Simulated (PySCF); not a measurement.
# C3H4CuFN2 (Cu(IH)F): the cost of one run

Programs: PySCF 2.14.0, with density-fitted response routines of our own. Each step states its level of theory. These are calculated values for one molecule in the gas phase, unless marked as measured. Atoms are numbered from 0 throughout.

### 1 The molecule as given

11 atoms, charge 0, multiplicity 1; geometry from: GFN2-xTB. The atoms were then displaced at random by about 0.03 Å, so the start is not that level's minimum.

Bonds of the start (Å): Cu0–C1 1.86, Cu0–F10 1.69, C1–N2 1.37, C1–N5 1.34, N2–C3 1.43, N2–H6 0.93, C3–C4 1.29, C3–H7 1.10, C4–N5 1.34, C4–H8 1.13, N5–H9 1.01.

### 2 Relaxing the molecule at PBE0-D3(BJ)/def2-SVP

What the job is given:

```
{"job": {"xc": "PBE0", "basis": "def2-SVP", "d3": "d3bj", "grid": 1, "maxiter": 40, "shake": 0.03, "kind": "geom"}, "charge": 0, "multiplicity": 1}
Cu     0.057900    -0.069700    -2.546440
C     -0.018020    -0.010500    -0.685090
N     -0.892200     0.656110     0.134740
C     -0.427000     0.423800     1.462300
C      0.522020    -0.445380     1.437150
N      0.820740    -0.648550     0.147050
H     -1.550090     1.253600    -0.153810
H     -1.025810     0.865780     2.269170
H      1.072780    -0.847740     2.333960
H      1.570710    -1.263820    -0.137820
F     -0.032970     0.000900    -4.230320
```

Command:

```
$ OMP_NUM_THREADS=1 python probes_run.py task.json out
```

The driver reads the jobs from task.json and runs them one after another.

Q: Estimate the wall time and peak memory of this first job on 1 thread of Intel Xeon at 2.50GHz, shared host.

About 2.6 min, with a peak of 0.52 GiB.
